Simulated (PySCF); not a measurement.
# C₈H₁₀: a tour of settings, part 2 of 3

PySCF 2.14.0. Atoms count from 0.

## (3) Spin-spin couplings: X3LYP/def2-SVP

The job: settings as JSON, then the geometry in Å.

```
{"job": {"kind": "j", "xc": "X3LYP", "basis": "def2-SVP", "scf": {"aux": "def2-universal-jkfit"}}, "charge": 0, "multiplicity": 1}
C      3.494761     0.967824    -0.274723
C      2.124595     0.540482    -0.096877
C      0.989465     0.178054     0.056666
C     -0.359489    -0.219373     0.226419
C     -1.480293     0.705365     0.710123
C     -2.445683     0.032224    -0.286122
C     -1.322317    -0.885644    -0.745314
C     -0.789143    -1.647604     0.424877
H      4.096790     0.675473     0.585925
H      3.535439     2.051794    -0.382044
H      3.914888     0.510020    -1.170329
H     -1.290568     1.752799     0.486061
H     -1.733067     0.603564     1.765443
H     -3.304373    -0.474970     0.155078
H     -2.793752     0.709095    -1.063093
H     -1.158539    -1.199526    -1.763293
H     -0.043505    -2.399522     0.210285
H     -1.443969    -1.893737     1.249226
```

Level: X3LYP/def2-SVP indirect spin-spin coupling, non-relativistic, gas phase.

What it wrote:

```text
final grid: 143384 points
cycle   1  E = -310.3132157272  dE =  1.247e+00  |g| = 4.174e-01  |ddm| = 4.981e+00
cycle   2  E = -310.3172920870  dE = -4.076e-03  |g| = 4.123e-01  |ddm| = 1.210e+00
cycle   3  E = -310.3638343481  dE = -4.654e-02  |g| = 7.822e-02  |ddm| = 6.890e-01
cycle   4  E = -310.3645413421  dE = -7.070e-04  |g| = 5.771e-02  |ddm| = 1.513e-01
cycle   5  E = -310.3653436749  dE = -8.023e-04  |g| = 1.431e-02  |ddm| = 6.490e-02
cycle   6  E = -310.3653913190  dE = -4.764e-05  |g| = 3.040e-03  |ddm| = 2.007e-02
cycle   7  E = -310.3653937037  dE = -2.385e-06  |g| = 5.398e-04  |ddm| = 4.567e-03
cycle   8  E = -310.3653937729  dE = -6.920e-08  |g| = 1.289e-04  |ddm| = 8.089e-04
cycle   9  E = -310.3653937769  dE = -4.042e-09  |g| = 2.170e-05  |ddm| = 2.226e-04
cycle  10  E = -310.3653937770  dE = -1.008e-10  |g| = 1.023e-05  |ddm| = 4.234e-05
converged SCF energy = -310.3653937770

Indirect spin-spin couplings (Hz)
  i      j    bonds     total        FC       PSO       DSO        SD
  0 C    1 C    1    158.261   159.545    -1.470     0.185         -
  0 C    2 C    2     18.377    18.710    -0.202    -0.131         -
  0 C    3 C    3      3.588     3.625     0.010    -0.046         -
  0 C    4 C    4     -1.672    -1.661     0.021    -0.032         -
  0 C    6 C    4     -1.800    -1.787     0.023    -0.036         -
  0 C    7 C    4     -1.385    -1.373     0.025    -0.037         -
  0 C    8 H    1    176.620   175.076     0.950     0.595         -
  0 C    9 H    1    175.893   174.337     0.959     0.596         -
  0 C   10 H    1    176.066   174.509     0.961     0.596         -
  0 C   13 H    6     -0.213    -0.149     0.130    -0.193         -
  0 C   17 H    5     -0.223    -0.155     0.127    -0.195         -
  1 C    2 C    1    435.915   430.887     4.867     0.160         -
  1 C    3 C    2     20.889    21.294    -0.319    -0.087         -
  1 C    4 C    3      7.172     7.087     0.131    -0.046         -
  1 C    5 C    4     -0.181    -0.168     0.051    -0.064         -
  1 C    6 C    3      7.452     7.352     0.153    -0.054         -
  1 C    7 C    3      5.997     5.884     0.169    -0.055         -
  1 C    8 H    2    -16.581   -16.394    -0.013    -0.173         -
  1 C    9 H    2    -16.593   -16.418    -0.009    -0.166         -
  1 C   10 H    2    -16.693   -16.531     0.005    -0.167         -
  1 C   11 H    4     -0.329    -0.282     0.005    -0.051         -
  1 C   12 H    4     -0.228    -0.220     0.220    -0.227         -
  1 C   13 H    5      0.738     0.778     0.260    -0.299         -
  1 C   14 H    5      0.198     0.224     0.158    -0.184         -
  1 C   15 H    4     -0.254    -0.215     0.096    -0.135         -
  1 C   16 H    4     -0.229    -0.176     0.016    -0.069         -
  1 C   17 H    4      0.753     0.702     0.359    -0.308         -
  2 C    3 C    1    226.450   228.155    -2.027     0.322         -
  2 C    4 C    2     -3.639    -3.510    -0.148     0.019         -
  2 C    5 C    3      5.990     5.996     0.049    -0.054         -
  2 C    6 C    2     -9.176    -8.972    -0.204     0.001         -
  2 C    7 C    2     -4.622    -4.474    -0.157     0.010         -
  2 C    8 H    3      8.315     8.231     0.458    -0.375         -
  2 C    9 H    3      8.439     8.343     0.473    -0.378         -
  2 C   10 H    3      8.385     8.294     0.466    -0.375         -
  2 C   11 H    3      3.999     3.899    -0.057     0.156         -
  2 C   12 H    3      0.443     0.508     0.094    -0.159         -
  2 C   13 H    4      1.232     1.332     0.257    -0.357         -
  2 C   14 H    4     -0.373    -0.325     0.128    -0.176         -
  2 C   15 H    3      3.898     3.881     0.049    -0.032         -
  2 C   16 H    3      4.647     4.563    -0.061     0.145         -
  2 C   17 H    3     -0.080     0.049     0.182    -0.310         -
  3 C    4 C    1     90.485    89.628     0.569     0.288         -
  3 C    5 C    2    -13.744   -13.746    -0.066     0.068         -
  3 C    6 C    1     32.069    31.832    -0.046     0.283         -
  3 C    7 C    1     51.321    51.840    -0.788     0.270         -
  3 C    8 H    4     -2.960    -2.878     0.063    -0.145         -
  3 C    9 H    4     -2.767    -2.681     0.057    -0.142         -
  3 C   10 H    4     -2.874    -2.790     0.064    -0.149         -
  3 C   11 H    2     -7.115    -7.375     0.239     0.021         -
  3 C   12 H    2     -6.107    -6.374     0.282    -0.014         -
  3 C   13 H    3      7.060     7.132     0.269    -0.341         -
  3 C   14 H    3      1.797     1.910     0.155    -0.267         -
  3 C   15 H    2     -4.136    -4.186     0.334    -0.284         -
  3 C   16 H    2     -2.188    -2.238     0.155    -0.105         -
  3 C   17 H    2     -4.105    -4.210     0.258    -0.152         -
  4 C    5 C    1     73.097    71.834     1.039     0.224         -
  4 C    6 C    2    -13.587   -13.596    -0.040     0.049         -
  4 C    7 C    2     -0.186    -0.141    -0.052     0.007         -
  4 C    8 H    5      0.562     0.610     0.074    -0.123         -
  4 C    9 H    5      2.567     2.590     0.039    -0.063         -
  4 C   10 H    5      3.321     3.371     0.112    -0.162         -
  4 C   11 H    1    181.009   179.673     0.414     0.922         -
  4 C   12 H    1    179.047   177.713     0.408     0.927         -
  4 C   13 H    2     -4.745    -4.915     0.347    -0.177         -
  4 C   14 H    2     -6.536    -6.735     0.348    -0.149         -
  4 C   15 H    3      4.861     5.055     0.312    -0.507         -
  4 C   16 H    3      4.713     4.851     0.356    -0.494         -
  4 C   17 H    3      5.768     5.690    -0.030     0.108         -
  5 C    6 C    1     87.176    86.546     0.383     0.247         -
  5 C    7 C    2     -1.900    -1.813    -0.088     0.002         -
  5 C    8 H    6     -0.302    -0.249     0.121    -0.173         -
  5 C   10 H    6     -0.316    -0.269     0.098    -0.145         -
  5 C   11 H    2     -6.248    -6.459     0.362    -0.151         -
  5 C   12 H    2     -4.769    -4.943     0.357    -0.184         -
  5 C   13 H    1    176.011   174.623     0.489     0.899         -
  5 C   14 H    1    179.831   178.410     0.536     0.884         -
  5 C   15 H    2      0.504     0.484     0.323    -0.303         -
  5 C   16 H    3      6.137     6.289     0.347    -0.499         -
  5 C   17 H    3      6.724     6.646    -0.010     0.088         -
  6 C    7 C    1     49.634    50.498    -1.098     0.234         -
  6 C    8 H    5      2.975     3.037     0.105    -0.168         -
  6 C    9 H    5      0.338     0.387     0.089    -0.138         -
  6 C   10 H    5      3.458     3.480     0.054    -0.076         -
  6 C   11 H    3      1.590     1.713     0.201    -0.324         -
  6 C   12 H    3      5.702     5.801     0.293    -0.392         -
  6 C   13 H    2     -6.037    -6.234     0.320    -0.123         -
  6 C   14 H    2     -6.971    -7.135     0.254    -0.090         -
  6 C   15 H    1    248.928   247.895    -0.046     1.078         -
  6 C   16 H    2     -1.458    -1.423     0.163    -0.198         -
  6 C   17 H    2     -4.753    -4.764     0.265    -0.254         -
  7 C    8 H    5      2.261     2.303     0.057    -0.099         -
  7 C    9 H    5      2.782     2.846     0.123    -0.187         -
  7 C   10 H    5      0.232     0.268     0.073    -0.109         -
  7 C   11 H    3      6.368     6.522     0.357    -0.511         -
  7 C   12 H    3      4.353     4.295     0.044     0.014         -
  7 C   13 H    3      5.043     4.997     0.048    -0.001         -
  7 C   14 H    3      7.685     7.856     0.345    -0.516         -
  7 C   15 H    2     -1.320    -1.203     0.203    -0.320         -
  7 C   16 H    1    207.988   206.605     0.461     0.922         -
  7 C   17 H    1    216.906   215.567     0.371     0.969         -
  8 H    9 H    2    -13.662   -13.113     2.309    -2.858         -
  8 H   10 H    2    -13.827   -13.280     2.308    -2.854         -
  8 H   11 H    6     -0.263    -0.096     0.246    -0.414         -
  8 H   12 H    6     -0.239    -0.075     0.249    -0.413         -
  8 H   14 H    7     -0.189     0.019     0.420    -0.628         -
  8 H   15 H    6     -0.365    -0.145     0.384    -0.603         -
  8 H   16 H    6     -0.265    -0.183     0.039    -0.121         -
  8 H   17 H    6      0.226     0.421     0.333    -0.528         -
  9 H   10 H    2    -14.042   -13.498     2.304    -2.849         -
  9 H   12 H    6     -0.284    -0.111     0.278    -0.451         -
  9 H   15 H    6     -0.193    -0.019     0.283    -0.458         -
  9 H   16 H    6     -0.364    -0.120     0.418    -0.662         -
 10 H   11 H    6     -0.318    -0.126     0.304    -0.496         -
 10 H   12 H    6     -0.285    -0.021     0.504    -0.768         -
 10 H   15 H    6     -0.276    -0.225    -0.006    -0.046         -
 10 H   17 H    6     -0.241     0.011     0.487    -0.738         -
 11 H   12 H    2    -10.401    -9.971     1.788    -2.219         -
 11 H   13 H    3      2.239     2.935     1.492    -2.188         -
 11 H   14 H    3      7.683     7.474    -0.091     0.300         -
 11 H   15 H    4     -0.545    -0.043     1.060    -1.562         -
 11 H   16 H    4      0.344     0.941     1.414    -2.011         -
 11 H   17 H    4     -0.667    -0.130     1.223    -1.759         -
 12 H   13 H    3      4.280     4.157     0.073     0.050         -
 12 H   14 H    3      2.410     3.117     1.510    -2.217         -
 12 H   15 H    4      0.263     1.006     1.625    -2.368         -
 12 H   16 H    4     -0.181     0.272     1.079    -1.532         -
 12 H   17 H    4      0.335    -0.127    -0.871     1.333         -
 13 H   14 H    2    -10.517   -10.042     1.848    -2.322         -
 13 H   15 H    3     -0.227     0.349     1.216    -1.792         -
 13 H   16 H    4     -0.349     0.116     1.083    -1.548         -
 13 H   17 H    4      0.255    -0.176    -0.811     1.243         -
 14 H   15 H    3      3.513     3.576     0.336    -0.399         -
 14 H   16 H    4      0.187     0.776     1.383    -1.972         -
 14 H   17 H    4     -0.864    -0.309     1.242    -1.797         -
 15 H   16 H    3      4.370     4.412     0.306    -0.348         -
 15 H   17 H    3     -0.059     0.729     1.702    -2.491         -
 16 H   17 H    2     -6.176    -5.567     2.113    -2.722         -
```

Wall time 39 s (1 thread of Arm Neoverse V1, shared host); peak memory 0.8 GiB.

This basis has no tight s functions, so the Fermi-contact terms are rough.

Key values: J(C1,C2) 435.9 Hz, J(C6,H15) 248.9 Hz, J(C2,C3) 226.4 Hz (means over like pairs).

## (4) Spin-spin couplings: B97-D/6-31++G**

Settings changed since step 3:

```diff
@@ -1,2 +1,2 @@
-{"job": {"kind": "j", "xc": "X3LYP", "basis": "def2-SVP", "scf": {"aux": "def2-universal-jkfit"}}, "charge": 0, "multiplicity": 1}
+{"job": {"kind": "j", "xc": "B97-D", "basis": "6-31++G**"}, "charge": 0, "multiplicity": 1}
 C      3.494761     0.967824    -0.274723
```

With the program's defaults for keys left out, this is: B97-D/6-31++G** indirect spin-spin coupling, non-relativistic, gas phase.

What it wrote:

```text
coarse grid: 14888 points
cycle   1  E = -310.5048896330  dE =  1.011e+00  |g| = 5.750e-01  |ddm| = 1.204e+03
cycle   2  E = -310.4202882393  dE =  8.460e-02  |g| = 7.934e-01  |ddm| = 1.347e+01
cycle   3  E = -310.5985832265  dE = -1.783e-01  |g| = 1.602e-01  |ddm| = 9.861e+00
cycle   4  E = -310.6029662175  dE = -4.383e-03  |g| = 9.621e-02  |ddm| = 7.576e-01
cycle   5  E = -310.6052372356  dE = -2.271e-03  |g| = 2.340e-02  |ddm| = 3.074e-01
cycle   6  E = -310.6053659668  dE = -1.287e-04  |g| = 5.337e-03  |ddm| = 9.280e-02
cycle   7  E = -310.6053729904  dE = -7.024e-06  |g| = 1.836e-03  |ddm| = 3.184e-02
final grid: 143384 points
cycle   8  E = -310.5140490557  dE = -8.686e-05  |g| = 5.120e-03  |ddm| = 6.013e-01
cycle   9  E = -310.5140331639  dE =  1.589e-05  |g| = 9.219e-03  |ddm| = 8.530e-02
cycle  10  E = -310.5140545506  dE = -2.139e-05  |g| = 2.518e-03  |ddm| = 4.569e-02
cycle  11  E = -310.5140561842  dE = -1.634e-06  |g| = 5.223e-04  |ddm| = 9.234e-03
cycle  12  E = -310.5140562487  dE = -6.452e-08  |g| = 1.306e-04  |ddm| = 2.695e-03
cycle  13  E = -310.5140562537  dE = -4.941e-09  |g| = 3.220e-05  |ddm| = 1.609e-03
cycle  14  E = -310.5140562540  dE = -2.796e-10  |g| = 1.186e-05  |ddm| = 4.206e-04
converged SCF energy = -310.5140562540

Indirect spin-spin couplings (Hz)
  i      j    bonds     total        FC       PSO       DSO        SD
  0 C    1 C    1     73.290    74.430    -1.326     0.186         -
  0 C    2 C    2      7.191     7.517    -0.196    -0.130         -
  0 C    3 C    3      1.801     1.832     0.015    -0.046         -
  0 C    4 C    4     -0.726    -0.716     0.022    -0.032         -
  0 C    6 C    4     -0.747    -0.736     0.025    -0.036         -
  0 C    7 C    4     -0.590    -0.580     0.027    -0.037         -
  0 C    8 H    1    145.185   143.607     0.997     0.581         -
  0 C    9 H    1    144.946   143.355     1.008     0.582         -
  0 C   10 H    1    144.901   143.307     1.010     0.583         -
  0 C   17 H    5     -0.170    -0.107     0.132    -0.196         -
  1 C    2 C    1    184.943   181.449     3.330     0.164         -
  1 C    3 C    2      7.968     8.300    -0.246    -0.087         -
  1 C    4 C    3      3.649     3.575     0.121    -0.046         -
  1 C    6 C    3      3.647     3.555     0.146    -0.054         -
  1 C    7 C    3      3.099     2.978     0.176    -0.055         -
  1 C    8 H    2    -12.688   -12.517     0.005    -0.176         -
  1 C    9 H    2    -12.724   -12.564     0.008    -0.169         -
  1 C   10 H    2    -12.696   -12.549     0.022    -0.169         -
  1 C   11 H    4     -0.245    -0.208     0.013    -0.051         -
  1 C   12 H    4     -0.152    -0.146     0.222    -0.227         -
  1 C   13 H    5      0.596     0.633     0.262    -0.299         -
  1 C   14 H    5      0.175     0.196     0.162    -0.184         -
  1 C   15 H    4     -0.251    -0.219     0.102    -0.135         -
  1 C   16 H    4     -0.178    -0.143     0.033    -0.069         -
  1 C   17 H    4      0.610     0.559     0.359    -0.308         -
  2 C    3 C    1    106.595   108.191    -1.919     0.323         -
  2 C    4 C    2     -1.067    -0.944    -0.142     0.019         -
  2 C    5 C    3      3.318     3.327     0.046    -0.055         -
  2 C    6 C    2     -4.148    -3.952    -0.196     0.001         -
  2 C    7 C    2     -1.659    -1.516    -0.152     0.010         -
  2 C    8 H    3      5.842     5.789     0.427    -0.374         -
  2 C    9 H    3      5.973     5.908     0.442    -0.377         -
  2 C   10 H    3      5.974     5.914     0.436    -0.375         -
  2 C   11 H    3      2.671     2.580    -0.065     0.156         -
  2 C   12 H    3      0.301     0.367     0.094    -0.160         -
  2 C   13 H    4      1.126     1.222     0.262    -0.358         -
  2 C   14 H    4     -0.309    -0.258     0.126    -0.177         -
  2 C   15 H    3      2.642     2.627     0.048    -0.033         -
  2 C   16 H    3      3.204     3.133    -0.073     0.144         -
  2 C   17 H    3     -0.037     0.084     0.191    -0.312         -
  3 C    4 C    1     56.795    56.115     0.392     0.287         -
  3 C    5 C    2     -2.891    -2.878    -0.080     0.067         -
  3 C    6 C    1     20.626    20.328     0.014     0.285         -
  3 C    7 C    1     26.134    26.502    -0.639     0.270         -
  3 C    8 H    4     -2.107    -2.036     0.073    -0.145         -
  3 C    9 H    4     -2.120    -2.044     0.067    -0.142         -
  3 C   10 H    4     -2.032    -1.957     0.073    -0.149         -
  3 C   11 H    2     -4.880    -5.121     0.222     0.019         -
  3 C   12 H    2     -3.809    -4.076     0.284    -0.017         -
  3 C   13 H    3      5.716     5.806     0.253    -0.343         -
  3 C   14 H    3      1.599     1.721     0.146    -0.268         -
  3 C   15 H    2     -2.950    -3.009     0.345    -0.286         -
  3 C   16 H    2     -1.221    -1.282     0.167    -0.106         -
  3 C   17 H    2     -2.606    -2.714     0.263    -0.154         -
  4 C    5 C    1     46.888    45.820     0.845     0.223         -
  4 C    6 C    2     -4.204    -4.193    -0.059     0.049         -
  4 C    7 C    2     -0.315    -0.273    -0.048     0.007         -
  4 C    8 H    5      0.410     0.457     0.076    -0.123         -
  4 C    9 H    5      1.865     1.887     0.041    -0.062         -
  4 C   10 H    5      2.579     2.628     0.113    -0.162         -
  4 C   11 H    1    150.924   149.544     0.468     0.912         -
  4 C   12 H    1    146.893   145.508     0.467     0.918         -
  4 C   13 H    2     -3.102    -3.256     0.334    -0.180         -
  4 C   14 H    2     -3.438    -3.618     0.331    -0.152         -
  4 C   15 H    3      3.900     4.096     0.313    -0.509         -
  4 C   16 H    3      3.309     3.446     0.359    -0.496         -
  4 C   17 H    3      4.387     4.325    -0.046     0.108         -
  5 C    6 C    1     58.496    58.007     0.243     0.247         -
  5 C    7 C    2     -0.415    -0.332    -0.084     0.001         -
  5 C    8 H    6     -0.215    -0.163     0.121    -0.174         -
  5 C   10 H    6     -0.236    -0.190     0.098    -0.145         -
  5 C   11 H    2     -3.407    -3.601     0.347    -0.153         -
  5 C   12 H    2     -3.118    -3.282     0.350    -0.186         -
  5 C   13 H    1    145.026   143.580     0.555     0.891         -
  5 C   14 H    1    148.171   146.695     0.601     0.875         -
  5 C   15 H    2      0.021    -0.002     0.328    -0.305         -
  5 C   16 H    3      4.661     4.814     0.347    -0.501         -
  5 C   17 H    3      5.101     5.038    -0.024     0.087         -
  6 C    7 C    1     26.485    27.158    -0.908     0.235         -
  6 C    8 H    5      2.262     2.323     0.107    -0.168         -
  6 C    9 H    5      0.223     0.271     0.090    -0.138         -
  6 C   10 H    5      2.689     2.708     0.057    -0.076         -
  6 C   11 H    3      1.448     1.586     0.188    -0.325         -
  6 C   12 H    3      4.706     4.823     0.276    -0.394         -
  6 C   13 H    2     -3.179    -3.376     0.321    -0.125         -
  6 C   14 H    2     -3.921    -4.058     0.230    -0.093         -
  6 C   15 H    1    174.702   173.545     0.096     1.060         -
  6 C   16 H    2     -0.880    -0.843     0.163    -0.199         -
  6 C   17 H    2     -2.191    -2.224     0.288    -0.255         -
  7 C    8 H    5      1.761     1.800     0.060    -0.099         -
  7 C    9 H    5      2.049     2.111     0.125    -0.187         -
  7 C   11 H    3      4.425     4.583     0.355    -0.512         -
  7 C   12 H    3      3.226     3.174     0.037     0.014         -
  7 C   13 H    3      3.769     3.727     0.043    -0.002         -
  7 C   14 H    3      5.601     5.774     0.345    -0.518         -
  7 C   15 H    2     -0.641    -0.536     0.219    -0.323         -
  7 C   16 H    1    165.270   163.808     0.553     0.908         -
  7 C   17 H    1    169.874   168.451     0.468     0.955         -
  8 H    9 H    2    -15.947   -15.375     2.309    -2.882         -
  8 H   10 H    2    -16.153   -15.583     2.307    -2.878         -
  8 H   11 H    6     -0.256    -0.094     0.252    -0.414         -
  8 H   12 H    6     -0.221    -0.063     0.255    -0.414         -
  8 H   13 H    7      0.201     0.417     0.473    -0.690         -
  8 H   14 H    7     -0.186     0.019     0.424    -0.629         -
  8 H   15 H    6     -0.376    -0.160     0.389    -0.604         -
  8 H   16 H    6     -0.313    -0.238     0.045    -0.121         -
  8 H   17 H    6      0.279     0.467     0.341    -0.529         -
  9 H   10 H    2    -16.440   -15.871     2.304    -2.873         -
  9 H   11 H    6     -0.153    -0.160    -0.162     0.169         -
  9 H   12 H    6     -0.302    -0.136     0.285    -0.451         -
  9 H   15 H    6     -0.198    -0.028     0.289    -0.459         -
  9 H   16 H    6     -0.399    -0.159     0.424    -0.663         -
 10 H   11 H    6     -0.339    -0.153     0.310    -0.496         -
 10 H   12 H    6     -0.263    -0.004     0.511    -0.769         -
 10 H   15 H    6     -0.323    -0.277    -0.001    -0.045         -
 10 H   17 H    6     -0.232     0.012     0.495    -0.739         -
 11 H   12 H    2    -12.753   -12.335     1.823    -2.241         -
 11 H   13 H    3      2.502     3.203     1.495    -2.196         -
 11 H   14 H    3      9.197     9.005    -0.108     0.300         -
 11 H   15 H    4     -0.544    -0.045     1.068    -1.567         -
 11 H   16 H    4      0.558     1.149     1.425    -2.016         -
 11 H   17 H    4     -0.760    -0.225     1.230    -1.764         -
 12 H   13 H    3      5.494     5.380     0.065     0.050         -
 12 H   14 H    3      2.748     3.458     1.515    -2.225         -
 12 H   15 H    4      0.640     1.373     1.642    -2.374         -
 12 H   16 H    4     -0.211     0.239     1.087    -1.537         -
 12 H   17 H    4      0.219    -0.231    -0.887     1.337         -
 13 H   14 H    2    -12.919   -12.459     1.884    -2.344         -
 13 H   15 H    3     -0.155     0.412     1.232    -1.799         -
 13 H   16 H    4     -0.385     0.077     1.091    -1.553         -
 13 H   17 H    4      0.165    -0.255    -0.827     1.247         -
 14 H   15 H    3      3.993     4.054     0.341    -0.402         -
 14 H   16 H    4      0.451     1.031     1.397    -1.977         -
 14 H   17 H    4     -0.917    -0.365     1.249    -1.802         -
 15 H   16 H    3      4.961     4.995     0.319    -0.352         -
 15 H   17 H    3      0.293     1.062     1.732    -2.501         -
 16 H   17 H    2     -7.739    -7.142     2.154    -2.751         -
```

It took 50 s on 1 thread of Arm Neoverse V1, shared host; peak memory 0.64 GiB.

The basis is not made for couplings: without tight functions at the nuclei these values are rough.

This run: J(C1,C2) 184.9 Hz, J(C6,H15) 174.7 Hz, J(C7,H17) 169.9 Hz (means over like pairs).

[end of part 2 of 3]
